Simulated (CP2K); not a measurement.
# GFN2-xTB run of GePH5S (SMILES [PH2][GeH2][SH])

What is the energy difference between two shapes of GePH5S at GFN2-xTB? 

Program for the calculation: CP2K 2026.2.

4 further runs of the same task are left out: 1 that didn't finish, 3 set aside as unsound or not needed.

## 1. The structure to begin with

GePH5S has 8 atoms, charge 0, and is taken as a singlet. SMILES: `[PH2][GeH2][SH]`. Geometry: a GFN2-xTB relaxation, a rough one for these elements and not checked as a minimum. This is one conformer, not always the lowest.

Bond lengths: P1–Ge2 2.314 Å, Ge2–S3 2.227 Å, P1–H4 1.389 Å, P1–H5 1.391 Å, Ge2–H6 1.521 Å, Ge2–H7 1.512 Å, S3–H8 1.327 Å. Angles: P1–Ge2–S3 115.4°, P1–Ge2–H6 111.8°, P1–Ge2–H7 112.0°, S3–Ge2–H6 107.7°, S3–Ge2–H7 103.9°, Ge2–P1–H4 92.3°, Ge2–P1–H5 92.8°, Ge2–S3–H8 94.3°, H6–Ge2–H7 105.2°, H4–P1–H5 92.1°.

## 2. Energy and gradient at GFN2-xTB

File run.inp:

```
&GLOBAL
  PROJECT_NAME run
  RUN_TYPE ENERGY_FORCE
  PRINT_LEVEL MEDIUM
&END

&FORCE_EVAL
  METHOD QS
  &DFT
    &QS
      METHOD XTB
      EPS_DEFAULT 1.0E-10
      &XTB
        GFN_TYPE TBLITE
        &TBLITE
          METHOD GFN2
        &END
        CHECK_ATOMIC_CHARGES F
      &END
    &END
    &POISSON
      PERIODIC NONE
      POISSON_SOLVER ANALYTIC
    &END
    &SCF
      SCF_GUESS ATOMIC
      EPS_SCF 1.0E-06
      MAX_SCF 150
      ADDED_MOS 8
      &DIAGONALIZATION
        ALGORITHM STANDARD
      &END
      &MIXING
        METHOD DIRECT_P_MIXING
        ALPHA 0.4
      &END
    &END
    &PRINT
      &MOMENTS
        PERIODIC F
        REFERENCE COM
        MAX_MOMENT 1
      &END
      &MO ON
        ENERGIES T
        OCCUPATION_NUMBERS T
        NDIGITS 6
        &EACH
          QS_SCF 0
        &END
        ADD_LAST NUMERIC
      &END
      &HIRSHFELD OFF
      &END
    &END
  &END
  &SUBSYS
    &CELL
      ABC 13.6 12.7 13.7
      PERIODIC NONE
    &END
    &COORD
      UNIT bohr
      P     -0.4611121     1.4076759    -3.1764973
      Ge     1.4963040     0.1549009     0.5269879
      S     -0.6517098    -2.6101842     2.8611776
      H     -1.1943825    -1.0477209    -3.7464198
      H     -2.7356998     1.9082265    -1.9586822
      H      2.1408518     2.3982892     2.2027971
      H      3.9875300    -1.1525629     0.0311994
      H     -2.5817816    -1.0586057     3.2594374
    &END
    &TOPOLOGY
      &CENTER_COORDINATES
      &END
    &END
  &END
  &PRINT
    &FORCES ON
    &END
  &END
&END
```

Command:

```
OMP_NUM_THREADS=1 cp2k.psmp -i run.inp -o run.out
```

Output:

```text
CP2K| version string:                                       CP2K version 2026.2
[...]
 GLOBAL| Method name                                                        CP2K
[...]
 GLOBAL| Run type                                                   ENERGY_FORCE
[...]
                             - Atoms:                                          8
[...]
                             - Spherical basis functions:                     32
[...]
 Number of electrons:                                                         20
[...]
  *** SCF run converged in    13 steps ***
[...]
  Fermi energy:                                                -0.26877628751644
[...]
 TB_DIPOLE| Moment [Debye]         -0.87013971       1.33478937      -0.97417724
 TB_DIPOLE| Derivative [a.u.]       0.00000000       0.00000000       0.00000000
[...]
 ENERGY| Total FORCE_EVAL ( QS ) energy [hartree]            -10.265759235672160
 FORCES| Atomic forces [hartree/bohr]
 FORCES|   Atom     x               y               z               |f|
 FORCES|      1 -2.23007078E-04 -1.01165202E-04 -2.12709740E-04   3.24363976E-04
 FORCES|      2  2.90551087E-04 -9.01393047E-05  1.53354179E-04   3.40679516E-04
 FORCES|      3 -1.15933792E-04  5.56585460E-05  1.03205013E-04   1.64893276E-04
 FORCES|      4  1.43184152E-04  6.34465406E-05  9.23857286E-06   1.56883766E-04
 FORCES|      5  5.57153484E-05  1.14086035E-04  9.18880781E-05   1.56726648E-04
 FORCES|      6  5.85271698E-05  4.88007821E-05 -7.47075464E-05   1.06715338E-04
 FORCES|      7 -4.82077203E-05  8.06702075E-05 -8.09692716E-05   1.24047127E-04
 FORCES|      8 -1.60829167E-04 -1.71357605E-04  1.07007153E-05   2.35252959E-04
 FORCES| Sum    -9.37292778E-17  8.00683304E-17  3.90312782E-18
 FORCES| Total atomic force                                       1.23334300E-16
[...]
```

It took 1.2 s on 1 thread of AMD EPYC 7R43 (Zen 3), shared host; peak memory 0.18 GiB.

## 3. The distorted shape, same level

File molecule.inp:

```
&global
  project molecule
  run_type ENERGY_FORCE
  print_level MEDIUM
&end global

&force_eval
  method QS
  &dft
    charge 0
    multiplicity 1
    &qs
      method XTB
      eps_default 1.0E-10
      &xtb
        gfn_type TBLITE
        &tblite
          method GFN2
        &end tblite
        check_atomic_charges F
      &end xtb
    &end qs
    &poisson
      periodic NONE
      poisson_solver ANALYTIC
    &end poisson
    &scf
      scf_guess ATOMIC
      eps_scf 1.0E-06
      max_scf 150
      added_mos 8
      &diagonalization
        algorithm STANDARD
      &end diagonalization
      &mixing
        method DIRECT_P_MIXING
        alpha 0.4
      &end mixing
    &end scf
    &print
      &moments
        periodic F
        reference COM
        max_moment 1
      &end moments
      &mo ON
        energies T
        occupation_numbers T
        ndigits 6
        &each
          qs_scf 0
        &end each
        add_last NUMERIC
      &end mo
      &hirshfeld OFF
      &end hirshfeld
    &end print
  &end dft
  &subsys
    &cell
      abc [angstrom] 13.3 12.6 13.9
      periodic NONE
    &end cell
    &coord
      UNIT bohr
      P     -0.4137461     1.3730542    -3.2427001
      Ge     1.5036003     0.1761640     0.3831269
      S     -0.6898464    -2.6312736     2.7509442
      H     -1.3058915    -1.0393872    -3.9662007
      H     -2.5167221     2.0575905    -1.9635766
      H      2.1946958     2.3428428     2.5565103
      H      3.7804103    -1.3132538     0.1370883
      H     -2.4440452    -1.1715716     3.4077242
    &end coord
    &topology
      &center_coordinates
      &end center_coordinates
    &end topology
  &end subsys
  &print
    &forces ON
    &end forces
  &end print
&end force_eval
```

Command:

```
OMP_NUM_THREADS=1 cp2k.psmp -i molecule.inp > molecule.out 2>&1
```

Output:

```text
CP2K| version string:                                       CP2K version 2026.2
[...]
 GLOBAL| Method name                                                        CP2K
[...]
 GLOBAL| Run type                                                   ENERGY_FORCE
[...]
                             - Atoms:                                          8
[...]
                             - Spherical basis functions:                     32
[...]
 Number of electrons:                                                         20
[...]
  *** SCF run converged in    13 steps ***
[...]
  Fermi energy:                                                -0.27030423972195
[...]
 TB_DIPOLE| Moment [Debye]         -0.77171621       1.68854421      -1.66712018
 TB_DIPOLE| Derivative [a.u.]       0.00000000       0.00000000       0.00000000
[...]
 ENERGY| Total FORCE_EVAL ( QS ) energy [hartree]            -10.253706678164649
 FORCES| Atomic forces [hartree/bohr]
 FORCES|   Atom     x               y               z               |f|
 FORCES|      1  9.18829240E-03  4.83489870E-04 -2.26912756E-02   2.44857605E-02
 FORCES|      2 -1.28182432E-02  9.94451997E-03  3.80874008E-02   4.13986828E-02
 FORCES|      3  2.68306948E-02 -2.02566407E-02 -1.31632037E-02   3.61038448E-02
 FORCES|      4  2.12497269E-03  6.53542442E-03  8.28285794E-03   1.07625748E-02
 FORCES|      5 -1.54597597E-02  1.87616534E-03  5.97424981E-03   1.66798030E-02
 FORCES|      6 -4.68404339E-03 -1.23069113E-02 -2.04133057E-02   2.42920435E-02
 FORCES|      7  2.13771311E-02 -9.17502639E-03 -5.46449283E-03   2.38960986E-02
 FORCES|      8 -2.65590447E-02  2.28989787E-02  9.38776928E-03   3.63025660E-02
 FORCES| Sum     6.93889390E-18 -6.24500451E-17 -1.21430643E-17
 FORCES| Total atomic force                                       6.39969562E-17
[...]
```

Run time: 1.2 s. Hardware: 1 thread of AMD EPYC 7R43 (Zen 3), shared host; peak memory 0.18 GiB.

## 4. Outcome

At GFN2-xTB:

| quantity | value |
| --- | --- |
| first shape: total energy | -10.26576 Eh |
| first shape: dipole moment (from atomic charges alone) | 1.87 D |
| first shape: HOMO energy | -10.46 eV |
| first shape: LUMO energy | -6.42 eV |
| first shape: HOMO–LUMO gap | 4.04 eV |
| first shape: largest force on an atom | 0.018 eV/Å |
| distorted shape: total energy | -10.25371 Eh |
| distorted shape: dipole moment (from atomic charges alone) | 2.50 D |
| distorted shape: HOMO energy | -10.30 eV |
| distorted shape: LUMO energy | -6.46 eV |
| distorted shape: HOMO–LUMO gap | 3.84 eV |
| distorted shape: largest force on an atom | 2.129 eV/Å |
| energy change with the atoms displaced | 0.328 eV |

**Reading.** With the atoms displaced the energy rises by 0.33 eV (31.6 kJ/mol). The dipole (first shape) comes from point charges on the atoms alone, without atomic dipoles, so it is partial. The dipole (distorted shape) comes from point charges on the atoms alone, without atomic dipoles, so it is partial.
